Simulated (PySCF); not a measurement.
# C₇H₁₁N: runs on many settings, part 2 of 3

PySCF 2.14.0. Atoms count from 0. Earlier steps stand in the parts before.

## 4. Indirect couplings: WP04/IGLO-II

What the job is given:

```
{"job": {"kind": "j", "xc": "WP04", "basis": "IGLO-II"}, "charge": 0, "multiplicity": 1}
C     -2.937105    -0.902352    -0.347564
C     -1.624055    -0.798638    -0.417159
C     -0.896988     0.403201    -0.941072
C     -0.078781     1.015469     0.164368
C     -0.501457     2.063262     0.869880
C      1.202342     0.393836     0.463378
N      1.645643    -0.571276    -0.217109
C      2.904639    -1.159510     0.093373
H     -3.588720    -0.111793    -0.683613
H     -3.421585    -1.782973     0.038953
H     -0.984510    -1.599213    -0.072636
H     -0.217693     0.083759    -1.733660
H     -1.608970     1.130756    -1.331888
H      0.081310     2.480414     1.674684
H     -1.444045     2.540876     0.664240
H      1.759637     0.823979     1.311408
H      2.747055    -2.221922     0.287963
H      3.408230    -0.698876     0.955791
H      3.545250    -1.079750    -0.786799
```

Method: WP04/IGLO-II indirect spin-spin coupling, non-relativistic, gas phase.

Standard output:

```text
coarse grid: 15488 points
cycle   1  E = -336.2631753435  dE =  8.043e-01  |g| = 7.665e-01  |ddm| = 3.475e+00
cycle   2  E = -336.1193999698  dE =  1.438e-01  |g| = 1.085e+00  |ddm| = 1.671e+00
cycle   3  E = -336.3800452342  dE = -2.606e-01  |g| = 3.696e-01  |ddm| = 1.244e+00
cycle   4  E = -336.4113563113  dE = -3.131e-02  |g| = 4.915e-02  |ddm| = 2.706e-01
cycle   5  E = -336.4117014487  dE = -3.451e-04  |g| = 3.108e-02  |ddm| = 5.594e-02
cycle   6  E = -336.4119272283  dE = -2.258e-04  |g| = 1.038e-02  |ddm| = 2.825e-02
cycle   7  E = -336.4119534518  dE = -2.622e-05  |g| = 2.566e-03  |ddm| = 8.755e-03
cycle   8  E = -336.4119549514  dE = -1.500e-06  |g| = 6.829e-04  |ddm| = 2.197e-03
final grid: 148544 points
cycle   9  E = -336.3875700326  dE = -1.213e-04  |g| = 8.766e-03  |ddm| = 5.116e-02
cycle  10  E = -336.3875651929  dE =  4.840e-06  |g| = 9.597e-03  |ddm| = 1.325e-02
cycle  11  E = -336.3875874826  dE = -2.229e-05  |g| = 2.068e-03  |ddm| = 7.728e-03
cycle  12  E = -336.3875883297  dE = -8.471e-07  |g| = 8.415e-04  |ddm| = 1.899e-03
cycle  13  E = -336.3875884866  dE = -1.569e-07  |g| = 1.784e-04  |ddm| = 6.856e-04
cycle  14  E = -336.3875884930  dE = -6.415e-09  |g| = 7.007e-05  |ddm| = 1.872e-04
cycle  15  E = -336.3875884941  dE = -1.068e-09  |g| = 2.772e-05  |ddm| = 6.039e-05
cycle  16  E = -336.3875884943  dE = -1.816e-10  |g| = 5.274e-06  |ddm| = 1.992e-05
converged SCF energy = -336.3875884943

Indirect spin-spin couplings (Hz)
  i      j    bonds     total        FC       PSO       DSO        SD
  0 C    1 C    1     80.074    90.002   -10.077     0.149         -
  0 C    2 C    2      0.755     1.131    -0.342    -0.034         -
  0 C    3 C    3      3.490     3.372     0.146    -0.029         -
  0 C    8 H    1    164.591   163.557     0.407     0.627         -
  0 C    9 H    1    168.448   167.446     0.416     0.586         -
  0 C   10 H    2     -0.068     1.637    -1.176    -0.529         -
  0 C   11 H    3      6.532     6.658     0.259    -0.385         -
  0 C   12 H    3      6.292     6.629    -0.380     0.042         -
  0 C   15 H    5      0.173     0.186     0.229    -0.241         -
  1 C    2 C    1     42.630    43.778    -1.385     0.237         -
  1 C    3 C    2     -5.558    -5.294    -0.336     0.072         -
  1 C    4 C    3      2.528     2.452     0.094    -0.018         -
  1 C    5 C    3      0.994     0.989    -0.017     0.022         -
  1 C    6 N    4     -0.214    -0.259     0.015    -0.020     0.050
  1 C    7 C    5      0.235     0.237     0.022    -0.024         -
  1 C    8 H    2     -4.245    -2.292    -1.445    -0.507         -
  1 C    9 H    2     -2.074    -0.212    -1.330    -0.531         -
  1 C   10 H    1    169.281   168.543    -0.175     0.913         -
  1 C   11 H    2    -10.497   -10.463    -0.012    -0.023         -
  1 C   12 H    2     -5.946    -5.623    -0.227    -0.096         -
  1 C   13 H    4     -1.994    -1.995     0.247    -0.247         -
  1 C   14 H    4     -1.885    -1.868     0.007    -0.024         -
  1 C   15 H    4     -0.510    -0.502     0.214    -0.222         -
  1 C   16 H    6     -0.614    -0.602    -0.025     0.013         -
  1 C   18 H    6     -0.651    -0.637     0.114    -0.128         -
  2 C    3 C    1     44.861    45.904    -1.321     0.277         -
  2 C    4 C    2      1.969     2.292    -0.302    -0.021         -
  2 C    5 C    2      1.250     1.355    -0.133     0.027         -
  2 C    6 N    3     -2.144    -2.210     0.076    -0.023     0.013
  2 C    7 C    4     -0.335    -0.333     0.047    -0.049         -
  2 C    8 H    3      7.517     7.654    -0.177     0.041         -
  2 C    9 H    3     11.908    12.020     0.343    -0.455         -
  2 C   10 H    2      3.262     3.406    -0.008    -0.137         -
  2 C   11 H    1    143.380   141.967     0.420     0.993         -
  2 C   12 H    1    138.793   137.288     0.521     0.984         -
  2 C   13 H    3      9.628     9.748     0.333    -0.453         -
  2 C   14 H    3      6.019     6.119    -0.171     0.071         -
  2 C   15 H    3      3.350     3.402     0.356    -0.409         -
  2 C   16 H    5      0.413     0.425     0.124    -0.137         -
  2 C   17 H    5      0.268     0.298     0.197    -0.227         -
  2 C   18 H    5      0.404     0.419     0.120    -0.134         -
  3 C    4 C    1     79.866    89.580    -9.918     0.204         -
  3 C    5 C    1     68.225    70.980    -3.052     0.297         -
  3 C    6 N    2     -7.136    -8.119    -0.016    -0.003     1.001
  3 C    7 C    3      9.849     9.818     0.103    -0.072         -
  3 C    8 H    4     -1.852    -1.818     0.043    -0.077         -
  3 C    9 H    4     -1.766    -1.771     0.224    -0.219         -
  3 C   10 H    3      2.268     2.265    -0.141     0.144         -
  3 C   11 H    2    -10.162   -10.112    -0.127     0.077         -
  3 C   12 H    2     -4.276    -4.014    -0.272     0.010         -
  3 C   13 H    2     -3.602    -1.690    -1.522    -0.390         -
  3 C   14 H    2     -3.199    -1.346    -1.480    -0.372         -
  3 C   15 H    2     12.065    12.662    -0.492    -0.106         -
  3 C   16 H    4     -3.338    -3.294     0.200    -0.243         -
  3 C   17 H    4     -0.696    -0.667     0.171    -0.199         -
  3 C   18 H    4     -3.355    -3.314     0.198    -0.239         -
  4 C    5 C    2      3.952     3.942     0.015    -0.005         -
  4 C    6 N    3     -4.999    -2.785    -0.082     0.037    -2.168
  4 C    7 C    4     -0.603    -0.643     0.103    -0.063         -
  4 C    9 H    5      0.150     0.176     0.167    -0.193         -
  4 C   11 H    3      6.822     6.928     0.332    -0.438         -
  4 C   12 H    3      5.188     5.506    -0.380     0.062         -
  4 C   13 H    1    167.724   166.920     0.152     0.652         -
  4 C   14 H    1    171.581   170.820     0.107     0.654         -
  4 C   15 H    3      2.857     3.086    -0.287     0.058         -
  4 C   16 H    5      2.229     2.281     0.189    -0.242         -
  4 C   18 H    5      2.247     2.299     0.182    -0.235         -
  5 C    6 N    1     -6.841   -12.191     7.933    -0.083    -2.499
  5 C    7 C    2     -3.692    -3.202    -0.426    -0.063         -
  5 C   10 H    4     -0.178    -0.148    -0.242     0.212         -
  5 C   11 H    3      3.084     3.329    -0.382     0.136         -
  5 C   12 H    3      5.574     5.622     0.321    -0.369         -
  5 C   13 H    3      9.646     9.715    -0.210     0.140         -
  5 C   14 H    3     14.970    15.080     0.320    -0.431         -
  5 C   15 H    1    161.702   161.170    -0.579     1.111         -
  5 C   16 H    3      9.208     9.384     0.271    -0.447         -
  5 C   17 H    3     10.755    11.198    -0.531     0.087         -
  5 C   18 H    3      9.039     9.220     0.263    -0.444         -
  6 N    7 C    1      4.448     3.840     1.154    -0.080    -0.467
  6 N   11 H    4      0.517     0.480     0.258    -0.206    -0.015
  6 N   12 H    4     -0.159    -0.229    -0.059     0.113     0.015
  6 N   13 H    4      0.560     0.599    -0.163     0.117     0.006
  6 N   14 H    4     -0.288    -0.455    -0.022     0.145     0.045
  6 N   15 H    2      4.200     2.709     1.281     0.215    -0.006
  6 N   16 H    2      0.186     0.047     0.125     0.053    -0.039
  6 N   17 H    2      0.922     0.730     0.086     0.126    -0.021
  6 N   18 H    2      0.331     0.201     0.116     0.055    -0.040
  7 C   13 H    5      0.686     0.685     0.154    -0.152         -
  7 C   14 H    5      1.145     1.163     0.256    -0.274         -
  7 C   15 H    3     13.003    13.207    -0.202    -0.001         -
  7 C   16 H    1    145.122   143.938     0.503     0.682         -
  7 C   17 H    1    133.581   132.372     0.488     0.721         -
  7 C   18 H    1    144.781   143.597     0.505     0.679         -
  8 H    9 H    2     -2.861    -2.901     3.564    -3.524         -
  8 H   10 H    3     17.416    18.043     2.631    -3.258         -
  8 H   11 H    4     -3.085    -2.930     1.007    -1.162         -
  8 H   12 H    4     -0.503    -0.574    -1.613     1.683         -
  8 H   13 H    6     -0.190    -0.101     0.660    -0.748         -
  8 H   15 H    6     -0.168    -0.076     0.821    -0.912         -
  9 H   10 H    3     11.013    11.476     0.151    -0.614         -
  9 H   11 H    4     -3.007    -2.842     1.421    -1.585         -
  9 H   12 H    4     -0.593    -0.386     1.434    -1.641         -
  9 H   13 H    6     -0.291    -0.195     0.776    -0.873         -
  9 H   14 H    6     -0.201    -0.125     0.532    -0.607         -
  9 H   15 H    6     -0.173    -0.088     0.722    -0.807         -
 10 H   11 H    3      4.798     4.831     0.063    -0.097         -
 10 H   12 H    3     10.171    10.376     2.546    -2.751         -
 11 H   12 H    2    -13.529   -13.515     2.061    -2.075         -
 11 H   13 H    4     -0.917    -0.742     1.567    -1.743         -
 11 H   14 H    4     -1.657    -1.509     1.290    -1.438         -
 11 H   15 H    4     -0.671    -0.502     1.444    -1.613         -
 11 H   16 H    6     -0.625    -0.596     0.300    -0.329         -
 11 H   18 H    6     -0.496    -0.495    -0.114     0.113         -
 12 H   13 H    4     -0.742    -0.544     1.382    -1.581         -
 12 H   14 H    4     -0.780    -0.854    -1.566     1.640         -
 12 H   15 H    4      0.512     0.642     1.554    -1.684         -
 12 H   16 H    6     -0.313    -0.231     0.939    -1.021         -
 12 H   18 H    6     -0.374    -0.301     0.773    -0.846         -
 13 H   14 H    2     -3.563    -3.597     3.427    -3.393         -
 13 H   15 H    4     -0.615    -0.717    -1.640     1.742         -
 13 H   16 H    6     -1.958    -1.871     0.661    -0.749         -
 13 H   18 H    6     -1.928    -1.842     0.629    -0.715         -
 14 H   15 H    4     -1.071    -0.894     1.427    -1.604         -
 14 H   16 H    6     -2.122    -2.014     0.854    -0.961         -
 14 H   17 H    6     -0.153    -0.065     0.786    -0.874         -
 14 H   18 H    6     -2.071    -1.964     0.833    -0.939         -
 15 H   16 H    4     -3.488    -3.282     1.089    -1.295         -
 15 H   18 H    4     -3.535    -3.330     1.064    -1.269         -
 16 H   17 H    2    -12.160   -12.013     2.500    -2.646         -
 16 H   18 H    2    -22.559   -22.413     2.448    -2.594         -
 17 H   18 H    2    -12.388   -12.241     2.502    -2.649         -
```

Run time: 30 s. Hardware: 1 thread of AMD EPYC 9R45, shared host; peak memory 1.1 GiB.

Key values: J(C4,H14) 171.6 Hz, J(C1,H10) 169.3 Hz, J(C0,H9) 168.4 Hz (means over like pairs).

## 5. NMR shieldings: PBE0/MINI

Settings changed since step 4:

```diff
@@ -1,2 +1,2 @@
-{"job": {"kind": "j", "xc": "WP04", "basis": "IGLO-II"}, "charge": 0, "multiplicity": 1}
+{"job": {"kind": "nmr", "xc": "PBE0", "basis": "MINI", "pop": true, "scf": {"guess": "1e", "max_cycle": 72}}, "charge": 0, "multiplicity": 1}
 C     -2.937105    -0.902352    -0.347564
```

Method: GIAO PBE0/MINI NMR shielding, non-relativistic, gas phase.

Standard output:

```text
final grid: 148544 points
cycle   1  E = -273.6588914319  dE =  5.764e+00  |g| = 5.010e+00  |ddm| = 3.499e+01
cycle   2  E = -274.5511778715  dE = -8.923e-01  |g| = 4.634e+00  |ddm| = 3.542e+01
cycle   3  E = -322.3895877647  dE = -4.784e+01  |g| = 1.970e+00  |ddm| = 2.572e+01
cycle   4  E = -324.5539572825  dE = -2.164e+00  |g| = 1.048e+00  |ddm| = 4.027e+00
cycle   5  E = -324.3731638914  dE =  1.808e-01  |g| = 1.276e+00  |ddm| = 1.171e+00
cycle   6  E = -324.3102475505  dE =  6.292e-02  |g| = 1.326e+00  |ddm| = 3.784e-01
cycle   7  E = -324.7594579634  dE = -4.492e-01  |g| = 7.430e-01  |ddm| = 1.170e+00
cycle   8  E = -324.9316589378  dE = -1.722e-01  |g| = 2.962e-01  |ddm| = 9.174e-01
cycle   9  E = -324.9589513029  dE = -2.729e-02  |g| = 1.054e-01  |ddm| = 4.901e-01
cycle  10  E = -324.9627955872  dE = -3.844e-03  |g| = 1.228e-02  |ddm| = 1.643e-01
cycle  11  E = -324.9628460967  dE = -5.051e-05  |g| = 3.972e-03  |ddm| = 2.434e-02
cycle  12  E = -324.9628510212  dE = -4.925e-06  |g| = 1.339e-03  |ddm| = 8.198e-03
cycle  13  E = -324.9628515388  dE = -5.176e-07  |g| = 2.718e-04  |ddm| = 2.170e-03
cycle  14  E = -324.9628515563  dE = -1.748e-08  |g| = 1.692e-04  |ddm| = 6.976e-04
cycle  15  E = -324.9628515656  dE = -9.297e-09  |g| = 2.612e-05  |ddm| = 2.775e-04
cycle  16  E = -324.9628515658  dE = -1.921e-10  |g| = 2.330e-06  |ddm| = 3.455e-05
converged SCF energy = -324.9628515658

GIAO shielding tensors (ppm)
atom      isotropic    diamagn.    paramagn.     s11        s22        s33       span
  0 C      114.984     247.824    -132.840     38.706    112.019    194.227    155.521
  1 C      108.601     243.559    -134.958     21.083    101.711    203.010    181.927
  2 C      183.596     234.605     -51.009    170.303    188.484    192.002     21.699
  3 C      109.991     237.841    -127.851     20.049    107.653    202.270    182.221
  4 C      106.756     248.156    -141.399     31.656     99.456    189.158    157.502
  5 C       97.489     244.767    -147.278     21.183    123.666    147.619    126.436
  6 N     -100.346     306.973    -407.319   -669.860     21.454    347.369   1017.229
  7 C      170.385     239.926     -69.542    152.005    158.521    200.628     48.623
  8 H       24.904      28.771      -3.867     21.027     23.941     29.744      8.717
  9 H       24.774      27.696      -2.921     21.623     23.331     29.369      7.746
 10 H       24.699      24.531       0.167     20.231     25.417     28.448      8.218
 11 H       26.952      24.796       2.156     21.985     25.237     33.634     11.648
 12 H       27.615      30.691      -3.075     23.209     27.056     32.581      9.371
 13 H       24.428      28.829      -4.401     21.162     22.794     29.327      8.166
 14 H       24.126      28.828      -4.702     20.790     22.333     29.256      8.466
 15 H       22.454      29.344      -6.890     20.362     21.641     25.359      4.998
 16 H       26.378      25.032       1.346     21.981     25.712     31.440      9.459
 17 H       27.153      27.440      -0.288     24.136     24.645     32.676      8.540
 18 H       26.383      26.513      -0.130     22.029     25.292     31.828      9.799
```

Run time: 4 s. Hardware: 1 thread of AMD EPYC 9R45, shared host; peak memory 0.46 GiB.

A normal end doesn't make this result sound: the basis MINI is minimal. Its shieldings differ from those of step 2 (PBE0/6-311G**) by up to 75 ppm (C3).

[end of part 2 of 3]
